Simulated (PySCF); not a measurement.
# CASSCF(6,6)/aug-cc-pVDZ run of BH3Br− (SMILES [H][B-]([H])([H])Br), part 2 of 2

PySCF 2.14.0.

### 3 Doublet neutral BH3Br

File job.py:

```python
import numpy
from pyscf import gto, scf, mp, mcscf

mol = gto.M(
    atom=[
    ('B', (-0.002450, 0.001710, -0.185070)),
    ('Br', (0.015160, -0.019850, 1.842860)),
    ('H', (1.149500, 0.010510, -0.559790)),
    ('H', (-0.585750, 1.003800, -0.536400)),
    ('H', (-0.576460, -0.996180, -0.561610)),
],
    basis='aug-cc-pvdz',
    charge=0,
    max_memory=1860,
    spin=1,
    verbose=3,
)

mf = mol.ROHF()
mf.conv_tol = 1e-10
mf.kernel()
if not mf.converged:
    mf = mf.newton().run(mf.mo_coeff, mf.mo_occ)

pt = mp.MP2(scf.addons.convert_to_uhf(mf)).run()
noons, natorbs = mcscf.addons.make_natural_orbitals(pt)
print('natural occupations', numpy.round(noons[:40], 4))
cas = mcscf.CASSCF(mf, 6, 5)
cas.fix_spin_(ss=0.75)
cas.natorb = True
cas.kernel(natorbs)
e_tot = cas.e_tot
print('E(%s) = %.9f' % ('CASSCF', e_tot))
```

Command:

```console
$ OMP_NUM_THREADS=1 python job.py
```

The log of the run:

```text
converged SCF energy = -2598.73152220023
E(UMP2) = -2598.9859495817  E_corr = -0.254427381473917
E(SCS-UMP2) = -2598.98493265831  E_corr = -0.253410458085487
natural occupations [2.     2.     2.     2.     2.     1.9999 1.9998 1.9998 1.9997 1.9997
 1.9992 1.9992 1.9992 1.9992 1.9992 1.9851 1.9758 1.9693 1.9661 1.9646
 1.9595 0.9975 0.0233 0.0168 0.0153 0.0129 0.0121 0.0118 0.011  0.0109
 0.0099 0.0077 0.0074 0.0072 0.0054 0.005  0.0042 0.004  0.0033 0.0022]
CASSCF energy = -2598.76448501671
CASCI E = -2598.76448501671  E(CI) = -5.98893411982363  S^2 = 0.7500000
E(CASSCF) = -2598.764485017
```

Wall time 30 s (1 thread of Arm Neoverse V1, shared host); peak memory 0.3 GiB.

### 4 Results

What follows sums up all 2 parts.

Level: CASSCF(6,6)/aug-cc-pVDZ.

```
                                                             quantity           value
                                         singlet BH3Br−: total energy  -2598.91060 Eh
                  singlet BH3Br−: HOMO energy (Hartree–Fock orbitals)        -4.76 eV
                  singlet BH3Br−: LUMO energy (Hartree–Fock orbitals)         4.36 eV
singlet BH3Br−: HOMO–LUMO gap (to an unbound level, set by the basis)         9.12 eV
                                  doublet neutral BH3Br: total energy  -2598.76449 Eh
          doublet neutral BH3Br: dipole moment (Hartree–Fock density)          2.80 D
                  vertical detachment energy (to the doublet neutral)        3.976 eV
```

What this shows: Removing an electron at fixed nuclei costs 3.98 eV (92 kcal/mol).
